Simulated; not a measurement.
# HfZr2Te6: one candidate of a structure search, part 2 of 4

Aim: relax a trial structure of HfZr2Te6 and see where it ends.

DFT PBE, scalar-relativistic, plane waves, PAW.

## (3) A loose first relaxation

The input, input.yaml:

```yaml
crystal:
  lattice:
    - [3.84859036, 0.0, 0.0]
    - [-1.92429518, 3.33297702, 0.0]
    - [0.0, 0.0, 20.33715282]
  atoms:
    - { symbol: Zr, position: [0.0, 0.0, 0.83333333] }
    - { symbol: Zr, position: [0.0, 0.0, 0.16666667] }
    - { symbol: Hf, position: [0.0, 0.0, 0.5] }
    - { symbol: Te, position: [0.33333333, 0.66666667, 0.91576688] }
    - { symbol: Te, position: [0.33333333, 0.66666667, 0.24910022] }
    - { symbol: Te, position: [0.33333333, 0.66666667, 0.58243355] }
    - { symbol: Te, position: [0.66666667, 0.33333333, 0.08423312] }
    - { symbol: Te, position: [0.66666667, 0.33333333, 0.41756645] }
    - { symbol: Te, position: [0.66666667, 0.33333333, 0.75089978] }
basis:
  ecutwfc: 420
kpoints:
  mp_grid: { grid: [6, 6, 1] }
hamiltonian:
  xc: pbe
scf:
  occupations: { method: gaussian, width: 0.1 }
  lower_state_search: "off"
output:
  forces: true
  stress: true
  eigenvalues: true
relax:
  adjacent_minimum: "off"
  f_tol: 0.04
  max_steps: 70
  cell: { stress_tol: 0.4 }
```

Launch:

```bash
dft run input.yaml --threads 1 --pin off --max-ram 2560MiB --backend cpu --events-out ev --progress --plain --runs-dir out
```

The log of the run:

```text
Warning: RAYON_NUM_THREADS=1 ignored (pool sized by the plan → 1); use --threads N
Engine: dft, x86_64-unknown-linux-gnu
Pseudopotentials: kind: paw
Pseudopotential: Zr, paw, valence charge 12, recommended cutoff 420 eV (normal), Zr.paw
Pseudopotential: Hf, paw, valence charge 26, recommended cutoff 420 eV (normal), Hf.paw
Pseudopotential: Te, paw, valence charge 16, recommended cutoff 420 eV (normal), Te.paw
Functional definition: PBE
  parameter kappa = 0.804
  parameter beta = 0.06672455060314922
  exchange = pbe_x(kappa = kappa, mu = beta*pi^2/3)
  correlation = pbe_c(beta = beta)
Crystal: 9 atoms, lattice volume = 260.870 Å³
Basis set: ecut = 420 eV, 5071 PW (Γ), exchange–correlation on 54×54×288 points (8 copies of the dense FFT grid, shifted against one another)
Bands: 88, of which v1, the nominal top of the filled ones, is band 73 counted from 1 (72 counted from 0)
Symmetry: 12 space group operations
Space group: P-3m1 (ITA 164), of the structure as read, at distance tolerance 6.4e-5 Å
k-points: 7 of 36
Non-local potential: Zr, projectors of the file, l = 0: 3, l = 1: 2, l = 2: 2, l = 3: 2
Non-local potential: Hf, projectors of the file, l = 0: 3, l = 1: 2, l = 2: 2, l = 3: 3
Non-local potential: Te, projectors of the file, l = 0: 2, l = 1: 2, l = 2: 2, l = 3: 2
PAW form: soft (Blöchl's): semilocal exchange-correlation on the pseudo side does not see the compensation charge
PAW one-centre angular grid: Zr, 590 points (default); XC on 64 Gauss nodes
PAW one-centre angular grid: Hf, 590 points (default); XC on 64 Gauss nodes
PAW one-centre angular grid: Te, 590 points (default); XC on 64 Gauss nodes
Initial density: superposition of atomic densities (neutral atoms: chi_scale 0, normalization atom), corrected by the library's trained network
Initial wavefunctions: pseudopotential atomic-orbital guess
Functional: x = pbe(κ = 0.804, μ = 0.2195149727645171), c = pbe(β = 0.06672455060314922)
SCF iter   1: F=—  HF=-65975.561704 eV  |F-HF|=—  |Δ(HF+E_count)|=         —  Δρ=1.76e-3  dr2=8.43e-3  ethr=1.77e-3  ⟨swp⟩=6.4  Hψ=2252  notcnv=0  defer=1
preconditioner: auto → LDOS  [metal: Δε(μ)=0.028 eV  Ē_g=9.180 eV  σ=0.100 eV  W_gap=0.16  n_scr=82 (ndim 8)  ℏωp=18.1 eV  f_vac=0.048  D(μ)=5.25/eV (n_scr^D=18)  β→1.0]
SCF iter   2: F=—  HF=-65975.563622 eV  |F-HF|=—  |Δ(HF+E_count)|=   1.92e-3  Δρ=3.95e-4  dr2=1.20e-3  ethr=5.77e-6  ⟨swp⟩=2.1  Hψ=1056  notcnv=0  defer=1
SCF iter   3: F=—  HF=-65975.563656 eV  |F-HF|=—  |Δ(HF+E_count)|=   3.41e-5  Δρ=2.05e-4  dr2=2.64e-4  ethr=8.21e-7  ⟨swp⟩=2.0  Hψ=963  notcnv=0  defer=1
SCF iter   4: F=—  HF=-65975.563605 eV  |F-HF|=—  |Δ(HF+E_count)|=   5.16e-5  Δρ=5.67e-5  dr2=1.82e-5  ethr=1.81e-7  ⟨swp⟩=2.0  Hψ=991  notcnv=0  defer=1
SCF iter   5: F=—  HF=-65975.563697 eV  |F-HF|=—  |Δ(HF+E_count)|=   9.22e-5  Δρ=1.58e-5  dr2=1.23e-6  ethr=1.25e-8  ⟨swp⟩=2.0  Hψ=1080  notcnv=0  defer=1
SCF iter   6: F=—  HF=-65975.563697 eV  |F-HF|=—  |Δ(HF+E_count)|=   7.13e-8  Δρ=6.99e-6  dr2=4.39e-7  ethr=8.43e-10  ⟨swp⟩=2.3  Hψ=1086  notcnv=0  defer=1
SCF iter   7: F=-65975.563697 eV  HF=-65975.563697 eV  |F-HF|=4.46e-8  |Δ(HF+E_count)|=   5.99e-8  Δρ=2.01e-6  dr2=5.05e-8  ethr=6.85e-11  ⟨swp⟩=8.9  Hψ=2957  notcnv=0
SCF 1 converged in 7 iterations: F = -65975.563697 eV  dr2 = 5.05e-8
relax step   1: F+E_penalty+E_count = -65975.56369674 eV  Δ(F+E_penalty+E_count) = +0.000e0 eV  max|allowed force component| = 1.789e0 eV/Å  Δτ_max = 0.0000 Å  P = +9.491 GPa  Ω = 260.870 Å³  (7 SCF iters, dr2 threshold 1.00e-7 eV, accepted)
Crystal: 9 atoms, lattice volume = 289.882 Å³
Basis set: ecut = 420 eV, 5747 PW (Γ), exchange–correlation on 54×54×288 points (8 copies of the dense FFT grid, shifted against one another)
Initial density: handed on by an earlier stage of this run
Initial wavefunctions: those handed on with the density
iter 1 solved again at ethr=3.06e-3 eV; its pass at ethr=3.10e-3 eV (dr2=4.46e0 eV) is discarded
SCF iter   1: F=—  HF=-65976.694675 eV  |F-HF|=—  |Δ(HF+E_count)|=         —  Δρ=1.68e-2  dr2=4.46e0  ethr=3.06e-3  ⟨swp⟩=1.0  Hψ=3115  notcnv=0
preconditioner: auto → LDOS  [insulator: Δε(μ)=0.113 eV  Ē_g=8.623 eV  σ=0.100 eV  W_gap=0.57  n_scr=82 (ndim 8)  ℏωp=17.2 eV  f_vac=0.028  D(μ)=3.30/eV (n_scr^D=8)  ε∞_Penn≈5.0  β→1.0]
SCF iter   2: F=—  HF=-65977.730789 eV  |F-HF|=—  |Δ(HF+E_count)|=    1.04e0  Δρ=3.16e-2  dr2=2.56e1  ethr=3.06e-3  ⟨swp⟩=4.1  Hψ=1657  notcnv=0  defer=26  recentre
SCF iter   3: F=—  HF=-65976.181851 eV  |F-HF|=—  |Δ(HF+E_count)|=    1.55e0  Δρ=6.68e-3  dr2=1.05e0  ethr=3.06e-3  ⟨swp⟩=3.3  Hψ=973  notcnv=0  defer=46
SCF iter   4: F=—  HF=-65976.085010 eV  |F-HF|=—  |Δ(HF+E_count)|=   9.68e-2  Δρ=2.38e-3  dr2=2.36e-1  ethr=7.19e-4  ⟨swp⟩=2.1  Hψ=915  notcnv=0  defer=48
SCF iter   5: F=—  HF=-65976.074145 eV  |F-HF|=—  |Δ(HF+E_count)|=   1.09e-2  Δρ=1.85e-3  dr2=1.12e-1  ethr=1.62e-4  ⟨swp⟩=2.0  Hψ=617  notcnv=0  defer=48
SCF iter   6: F=—  HF=-65976.066881 eV  |F-HF|=—  |Δ(HF+E_count)|=   7.26e-3  Δρ=4.88e-4  dr2=2.25e-3  ethr=7.68e-5  ⟨swp⟩=1.9  Hψ=588  notcnv=0  defer=48
SCF iter   7: F=—  HF=-65976.066621 eV  |F-HF|=—  |Δ(HF+E_count)|=   2.60e-4  Δρ=2.19e-4  dr2=2.71e-3  ethr=1.54e-6  ⟨swp⟩=2.0  Hψ=976  notcnv=0  defer=48
SCF iter   8: F=—  HF=-65976.066619 eV  |F-HF|=—  |Δ(HF+E_count)|=   1.85e-6  Δρ=1.69e-4  dr2=2.16e-3  ethr=1.54e-6  ⟨swp⟩=2.0  Hψ=768  notcnv=0  defer=48
SCF iter   9: F=—  HF=-65976.066532 eV  |F-HF|=—  |Δ(HF+E_count)|=   8.67e-5  Δρ=7.29e-5  dr2=3.83e-4  ethr=1.48e-6  ⟨swp⟩=1.0  Hψ=566  notcnv=0  defer=48
SCF iter  10: F=—  HF=-65976.066641 eV  |F-HF|=—  |Δ(HF+E_count)|=   1.09e-4  Δρ=1.38e-5  dr2=6.69e-6  ethr=2.63e-7  ⟨swp⟩=1.0  Hψ=607  notcnv=0  defer=48
SCF iter  11: F=-65976.066640 eV  HF=-65976.066641 eV  |F-HF|=2.11e-7  |Δ(HF+E_count)|=   6.36e-7  Δρ=5.89e-6  dr2=8.02e-8  ethr=6.16e-10  ⟨swp⟩=11.6  Hψ=3463  notcnv=0
SCF 2 converged in 11 iterations: F = -65976.066640 eV  dr2 = 8.02e-8
relax step   2: F+E_penalty+E_count = -65976.06664050 eV  Δ(F+E_penalty+E_count) = -5.029e-1 eV  max|allowed force component| = 1.145e0 eV/Å  Δτ_max = 0.1949 Å  P = -4.164 GPa  Ω = 289.882 Å³  energy of the carried Pulay correction = -5.025e-3 eV  (11 SCF iters, dr2 threshold 9.00e-7 eV, accepted)
Crystal: 9 atoms, lattice volume = 298.928 Å³
Basis set: ecut = 420 eV, 5853 PW (Γ), exchange–correlation on 54×54×288 points (8 copies of the dense FFT grid, shifted against one another)
iter 1 solved again at ethr=4.12e-4 eV; its pass at ethr=3.10e-3 eV (dr2=6.02e-1 eV) is discarded
SCF iter   1: F=—  HF=-65976.585645 eV  |F-HF|=—  |Δ(HF+E_count)|=         —  Δρ=8.04e-3  dr2=6.00e-1  ethr=4.12e-4  ⟨swp⟩=1.0  Hψ=3146  notcnv=0
preconditioner: auto → LDOS  [metal: Δε(μ)=0.060 eV  Ē_g=8.674 eV  σ=0.100 eV  W_gap=0.31  n_scr=82 (ndim 8)  ℏωp=16.9 eV  f_vac=0.074  D(μ)=3.78/eV (n_scr^D=10)  β→1.0]
SCF iter   2: F=—  HF=-65976.685959 eV  |F-HF|=—  |Δ(HF+E_count)|=   1.00e-1  Δρ=9.47e-3  dr2=1.25e0  ethr=4.11e-4  ⟨swp⟩=3.4  Hψ=1317  notcnv=0
SCF iter   3: F=—  HF=-65976.492650 eV  |F-HF|=—  |Δ(HF+E_count)|=   1.93e-1  Δρ=1.81e-3  dr2=2.38e-2  ethr=4.11e-4  ⟨swp⟩=2.6  Hψ=1248  notcnv=0  defer=41
SCF iter   4: F=—  HF=-65976.488899 eV  |F-HF|=—  |Δ(HF+E_count)|=   3.75e-3  Δρ=4.56e-4  dr2=1.55e-3  ethr=1.63e-5  ⟨swp⟩=2.0  Hψ=1034  notcnv=0  defer=41
SCF iter   5: F=—  HF=-65976.488729 eV  |F-HF|=—  |Δ(HF+E_count)|=   1.69e-4  Δρ=1.24e-4  dr2=2.34e-4  ethr=1.06e-6  ⟨swp⟩=2.0  Hψ=959  notcnv=0  defer=41
SCF iter   6: F=—  HF=-65976.488901 eV  |F-HF|=—  |Δ(HF+E_count)|=   1.71e-4  Δρ=7.20e-5  dr2=9.02e-5  ethr=1.60e-7  ⟨swp⟩=2.0  Hψ=973  notcnv=0  defer=41
SCF iter   7: F=—  HF=-65976.488897 eV  |F-HF|=—  |Δ(HF+E_count)|=   3.72e-6  Δρ=2.22e-5  dr2=2.01e-6  ethr=6.17e-8  ⟨swp⟩=2.0  Hψ=1046  notcnv=0  defer=41
SCF iter   8: F=-65976.488896 eV  HF=-65976.488896 eV  |F-HF|=8.40e-8  |Δ(HF+E_count)|=   7.55e-7  Δρ=6.05e-6  dr2=2.00e-7  ethr=6.16e-10  ⟨swp⟩=11.9  Hψ=3287  notcnv=0
SCF 3 converged in 8 iterations: F = -65976.488896 eV  dr2 = 2.00e-7
relax step   3: F+E_penalty+E_count = -65976.48889605 eV  Δ(F+E_penalty+E_count) = -4.223e-1 eV  max|allowed force component| = 7.526e-2 eV/Å  Δτ_max = 0.1928 Å  P = -1.205 GPa  Ω = 298.928 Å³  energy of the carried Pulay correction = -6.486e-3 eV  (8 SCF iters, dr2 threshold 9.00e-7 eV, accepted)
[... 11 lines left out ...]
relax step   4: F+E_penalty+E_count = -65976.56707089 eV  Δ(F+E_penalty+E_count) = -7.817e-2 eV  max|allowed force component| = 4.675e-2 eV/Å  Δτ_max = 0.0532 Å  P = +0.033 GPa  Ω = 289.574 Å³  energy of the carried Pulay correction = -4.974e-3 eV  (7 SCF iters, dr2 threshold 9.00e-7 eV, accepted)
[... 12 lines left out ...]
relax step   5: F+E_penalty+E_count = -65976.57230787 eV  Δ(F+E_penalty+E_count) = -5.237e-3 eV  max|allowed force component| = 1.171e-2 eV/Å  Δτ_max = 0.0510 Å  P = +0.110 GPa  Ω = 290.318 Å³  energy of the carried Pulay correction = -5.097e-3 eV  (7 SCF iters, dr2 threshold 4.37e-7 eV, accepted)
[... 12 lines left out ...]
relax step   6: F+E_penalty+E_count = -65976.57346792 eV  Δ(F+E_penalty+E_count) = -1.160e-3 eV  max|allowed force component| = 5.407e-3 eV/Å  Δτ_max = 0.0342 Å  P = +0.053 GPa  Ω = 292.760 Å³  energy of the carried Pulay correction = -5.495e-3 eV  (8 SCF iters, accepted)
Initial wavefunctions: pseudopotential atomic-orbital guess (no wavefunctions were taken with the density)
iter 1 solved again at ethr=3.32e-7 eV; its pass at ethr=3.10e-3 eV (dr2=4.84e-4 eV) is discarded
SCF iter   1: F=—  HF=-65976.570626 eV  |F-HF|=—  |Δ(HF+E_count)|=         —  Δρ=3.86e-4  dr2=1.51e-5  ethr=3.32e-7  ⟨swp⟩=3.9  Hψ=3784  notcnv=0
preconditioner: auto → LDOS  [metal: Δε(μ)=0.081 eV  Ē_g=8.780 eV  σ=0.100 eV  W_gap=0.43  n_scr=82 (ndim 8)  ℏωp=17.1 eV  f_vac=0.073  D(μ)=3.30/eV (n_scr^D=8)  β→1.0]
SCF iter   2: F=—  HF=-65976.578438 eV  |F-HF|=—  |Δ(HF+E_count)|=   7.81e-3  Δρ=4.62e-5  dr2=1.13e-5  ethr=1.04e-8  ⟨swp⟩=3.0  Hψ=1157  notcnv=0
SCF iter   3: F=—  HF=-65976.578530 eV  |F-HF|=—  |Δ(HF+E_count)|=   9.14e-5  Δρ=3.31e-5  dr2=2.08e-6  ethr=7.73e-9  ⟨swp⟩=2.0  Hψ=1124  notcnv=0
SCF iter   4: F=—  HF=-65976.578562 eV  |F-HF|=—  |Δ(HF+E_count)|=   3.19e-5  Δρ=9.55e-6  dr2=1.79e-7  ethr=1.42e-9  ⟨swp⟩=2.0  Hψ=1114  notcnv=0
SCF iter   5: F=—  HF=-65976.578565 eV  |F-HF|=—  |Δ(HF+E_count)|=   3.58e-6  Δρ=2.35e-6  dr2=2.39e-8  ethr=1.23e-10  ⟨swp⟩=2.9  Hψ=1146  notcnv=0
SCF iter   6: F=-65976.578566 eV  HF=-65976.578566 eV  |F-HF|=1.53e-9  |Δ(HF+E_count)|=   1.80e-7  Δρ=4.11e-7  dr2=6.85e-10  ethr=3.95e-12  ⟨swp⟩=6.9  Hψ=2330  notcnv=0
SCF 7 converged in 6 iterations: F = -65976.578566 eV  dr2 = 6.85e-10
relax step   7: F+E_penalty+E_count = -65976.57856552 eV  Δ(F+E_penalty+E_count) = -5.098e-3 eV  max|allowed force component| = 6.017e-3 eV/Å  Δτ_max = 0.0000 Å  P = +0.050 GPa  Ω = 292.760 Å³  stress off target by 5.59e-2 GPa  SCF on the basis re-selected at this cell (its energy is not comparable with the rows above)  (6 SCF iters)
basis re-selected at this cell: Δ(F+E_penalty+E_count) = -5.098e-3 eV, ΔP = -0.003 GPa vs the last step (what re-selecting the basis moved, of the pressure what is left beyond the Pulay correction that the steps carried, after the strain that the cell walked since its last selection, with what the two solves' SCF thresholds leave and, on support functions, any second-order correction that the steps lacked; it is no measure of the basis error at this ecutwfc). This SCF's stress stands 5.59e-2 GPa from its target on what of the cell is left free (relax.cell.stress_tol is 4.00e-1 GPa) and its largest allowed force component is 6.02e-3 eV/Å (relax.f_tol is 4.00e-2 eV/Å): within both
SCF converged after 6 iterations
Free energy (F): -65976.578566 eV
Harris-Foulkes:  -65976.578566 eV  (|F-HF|=1.53e-9)
Internal energy: -65976.562060 eV  (E = F + TS)
E sigma→0 (E₀):  -65976.570313 eV
Entropy (-TS):   -0.016506 eV (-1.834 meV/atom)
Fermi energy:    9.200159 eV
--- Per-component energies (eV) ---
  E_band       = -2073.423444
  E_kinetic    = 2165.401880
  E_local      = -21114.980532  (includes V_loc(G=0)·N_el)
  E_nonlocal   = -2946.187623
  E_hartree    = 11054.814323
  E_xc         = -1367.381177
  E_vxc        = -1270.588046  (∫ρ·V_xc dr)
  E_paw        = -40809.580387  (= ΣΔE_a)
  E_vpaw       = -1016.697678  (= ΣTr[D̂ρ^β])
  E_aug_tail   = -0.001094  (compensation charges beyond the density's cutoff)
  E_ewald      = -12958.647450
  E_smearing   = -0.016506  (= −TS)
  E_closure    = -0.000000  (closes the sum)
  Σ components = -65976.578566   (vs F -65976.578566, Δ=0.00e0)
--- Forces (eV/Å), atoms counted from 1 ---
  atom   1  Zr    -0.00000000    -0.00000000    -0.00125716
  atom   2  Zr    -0.00000000     0.00000000     0.00125716
  atom   3  Hf     0.00000000    -0.00000000     0.00000000
  atom   4  Te     0.00000000    -0.00000000    -0.00201392
  atom   5  Te    -0.00000000    -0.00000000    -0.00601723
  atom   6  Te     0.00000000    -0.00000000     0.00161494
  atom   7  Te     0.00000000     0.00000000     0.00201392
  atom   8  Te    -0.00000000     0.00000000    -0.00161494
  atom   9  Te     0.00000000     0.00000000     0.00601723
  max |Σ_I F_I| component: 2.39e-18 eV/Å
--- Stress (GPa, compression-positive) ---
        0.055875       0.000000      -0.000000
        0.000000       0.055875       0.000000
       -0.000000       0.000000       0.037416
  P = ⅓ Tr σ = 0.0497 GPa (0.497 kbar)
--- Band table (eV; the first three rows and the last of 7) ---
  k-point 0: bands = ["-53.7312", "-40.3850", "-40.3850", "-27.1738", "-27.1738", "-27.1707", "-27.1707", "-27.1523", "-27.1523", "-27.1518", "-27.1518", "-27.1417", "-27.1411", "-27.0550", "-27.0550", "-27.0546", "-27.0546", "-27.0437", "-27.0437", "-27.0437", "-27.0437", "-27.0358", "-27.0358", "-27.0356", "-27.0356", "-27.0256", "-27.0251", "-27.0235", "-27.0235", "-27.0235", "-27.0235", "-27.0122", "-27.0122", "-22.3412", "-22.3313", "-22.3313", "-18.3977", "-18.3977", "-18.3540", "-18.3540", "-18.3540", "-18.3540", "-3.7248", "-3.7043", "-3.7022", "-3.6907", "-3.6907", "-3.6854", "-3.6854", "-2.7512", "-2.4096", "-2.3151", "-1.7698", "-1.6536", "-1.4584", "4.4805", "5.0852", "5.3251", "7.1745", "7.1745", "7.2999", "7.2999", "7.3169", "7.3169", "7.5143", "7.5260", "8.9491", "9.5185", "9.5185", "9.6387", "9.6387", "9.7211", "9.7211", "9.9021", "9.9708", "9.9708", "9.9759", "9.9759", "10.1391", "10.1391", "10.4111", "10.4311", "12.9187", "12.9187", "13.0868", "13.0868", "13.3148", "13.3148"]
  k-point 1: bands = ["-53.7308", "-40.3836", "-40.3836", "-27.1730", "-27.1727", "-27.1715", "-27.1697", "-27.1531", "-27.1527", "-27.1518", "-27.1514", "-27.1411", "-27.1405", "-27.0548", "-27.0545", "-27.0540", "-27.0536", "-27.0436", "-27.0436", "-27.0427", "-27.0427", "-27.0362", "-27.0359", "-27.0358", "-27.0355", "-27.0250", "-27.0246", "-27.0237", "-27.0237", "-27.0234", "-27.0234", "-27.0116", "-27.0116", "-22.3490", "-22.3360", "-22.3350", "-18.3906", "-18.3906", "-18.3807", "-18.3807", "-18.3598", "-18.3598", "-3.7223", "-3.7045", "-3.7008", "-3.6922", "-3.6904", "-3.6895", "-3.6848", "-2.4755", "-2.1591", "-2.0713", "-1.6674", "-1.5502", "-1.3823", "4.8212", "5.3525", "5.5633", "6.3977", "6.4654", "6.6766", "7.2324", "7.3521", "7.3885", "7.5600", "7.7397", "7.8203", "8.0286", "8.2205", "8.6723", "8.7911", "8.8466", "8.8975", "9.7664", "9.8894", "9.9408", "10.6197", "10.7826", "10.8181", "10.9595", "11.0353", "11.2519", "12.2086", "12.3219", "12.5972", "12.7244", "12.8905", "13.1640"]
  k-point 2: bands = ["-53.7301", "-40.3808", "-40.3808", "-27.1735", "-27.1713", "-27.1706", "-27.1678", "-27.1540", "-27.1529", "-27.1524", "-27.1509", "-27.1398", "-27.1392", "-27.0547", "-27.0545", "-27.0521", "-27.0517", "-27.0435", "-27.0435", "-27.0407", "-27.0407", "-27.0368", "-27.0364", "-27.0357", "-27.0352", "-27.0246", "-27.0246", "-27.0233", "-27.0233", "-27.0233", "-27.0231", "-27.0104", "-27.0104", "-22.3841", "-22.3425", "-22.3256", "-18.4344", "-18.4344", "-18.3754", "-18.3754", "-18.3714", "-18.3714", "-3.7180", "-3.7091", "-3.7001", "-3.6931", "-3.6903", "-3.6890", "-3.6831", "-1.8303", "-1.6020", "-1.5116", "-1.4389", "-1.2825", "-1.2050", "4.9901", "5.4248", "5.5205", "5.6306", "5.7795", "5.9602", "6.1352", "6.5711", "6.7480", "7.1459", "7.2530", "7.3052", "7.4498", "7.8474", "8.1787", "8.1798", "8.3576", "8.4687", "9.2541", "9.4237", "9.4409", "11.1493", "11.1823", "11.1895", "11.3216", "11.4495", "11.7418", "12.4680", "12.8140", "13.0287", "13.0393", "13.3507", "13.3717"]
  k-point 6: bands = ["-53.7296", "-40.3787", "-40.3787", "-27.1729", "-27.1694", "-27.1694", "-27.1683", "-27.1535", "-27.1535", "-27.1523", "-27.1520", "-27.1386", "-27.1386", "-27.0529", "-27.0526", "-27.0522", "-27.0522", "-27.0413", "-27.0412", "-27.0411", "-27.0411", "-27.0366", "-27.0366", "-27.0360", "-27.0353", "-27.0248", "-27.0248", "-27.0236", "-27.0236", "-27.0224", "-27.0224", "-27.0095", "-27.0095", "-22.3791", "-22.3791", "-22.3181", "-18.4271", "-18.4271", "-18.4269", "-18.4269", "-18.3647", "-18.3647", "-3.7152", "-3.7125", "-3.6927", "-3.6927", "-3.6916", "-3.6916", "-3.6852", "-1.2332", "-1.2332", "-1.0589", "-1.0589", "-1.0481", "-1.0481", "4.9852", "5.5445", "5.5445", "5.5847", "5.7027", "5.7428", "5.7428", "5.8142", "5.8142", "6.6445", "6.8211", "6.9536", "6.9536", "7.0962", "7.1421", "7.1421", "7.1937", "7.1937", "10.7483", "10.7676", "10.7682", "10.9014", "10.9014", "11.0197", "11.0197", "11.3884", "11.3884", "12.4513", "12.4513", "12.9522", "12.9522", "13.1648", "13.1648"]
--- Relaxed structure (6 steps of the walk, 6 accepted, 1 SCFs on fresh bases) ---
  F+E_penalty+E_count = -65976.57856552 eV   max|allowed force component| = 6.017e-3 eV/Å   (the final SCF, on the basis selected at the relaxed cell)
  cell:  # Å, volume = 292.7596 Å³
    - [3.9680784108814975, 0.0, -8.661522087690137e-33]
    - [-1.9840392054407487, 3.4364567080319626, 5.000501951289683e-33]
    - [-4.5770186454683707e-32, 4.08662379059676e-33, 21.469406439469406]
  atoms:
    - { symbol: Zr, position: [-8.18119182787707e-34, -5.093559212345246e-34, 0.8344702114282347] }
    - { symbol: Zr, position: [-7.78769384482662e-34, -1.6650374231952118e-33, 0.16552978857176523] }
    - { symbol: Hf, position: [-1.3042583856191282e-33, -4.7083320450250113e-35, 0.5000000000000001] }
    - { symbol: Te, position: [0.3333333333333333, 0.6666666666666666, 0.9183727995174797] }
    - { symbol: Te, position: [0.3333333333333333, 0.6666666666666666, 0.24958967295203904] }
    - { symbol: Te, position: [0.3333333333333333, 0.6666666666666666, 0.5827856952874799] }
    - { symbol: Te, position: [0.6666666666666665, 0.3333333333333333, 0.0816272004825202] }
    - { symbol: Te, position: [0.6666666666666665, 0.3333333333333333, 0.4172143047125201] }
    - { symbol: Te, position: [0.6666666666666665, 0.3333333333333333, 0.750410327047961] }
```

It took 98 s on 1 thread of Intel Xeon Platinum 8259CL at 2.50GHz (Skylake/Cascade Lake), shared host; peak memory 0.69 GiB.

The steps of the relaxation:

```csv
step,E - E(step 1) (eV/cell),largest force component (eV/Å),pressure (GPa),volume (Å³)
1,0.0000,1.7893,9.49,260.87
2,-0.5029,1.1447,-4.16,289.88
3,-0.9252,0.0753,-1.21,298.93
4,-1.0034,0.0467,0.03,289.57
5,-1.0086,0.0117,0.11,290.32
6,-1.0098,0.0054,0.05,292.76
7,-1.0149,0.0060,0.05,292.76
```

Step 1 is the start. Step 7 repeats the geometry before it on a plane-wave basis chosen anew for that cell, so its energy need not be comparable with the rows above.

|  | before | after | change |
| --- | --- | --- | --- |
| a (Å) | 3.849 | 3.968 | +3.1 % |
| b (Å) | 3.849 | 3.968 | +3.1 % |
| c (Å) | 20.337 | 21.469 | +5.6 % |
| volume (Å³/atom) | 28.99 | 32.53 | +12.2 % |
| shortest distance (Å) | 2.783 | 2.900 | +4.2 % |
| space group (0.01 Å) | P-3m1 | P-3m1 | same |

The end holds layers, chains or molecules that no bond joins, and this functional has no dispersion term, so the space between them comes out too large.

The run keeps the 12 symmetry operations of the start, so it could not have lowered the symmetry.

(Continued in part 3 of 4.)
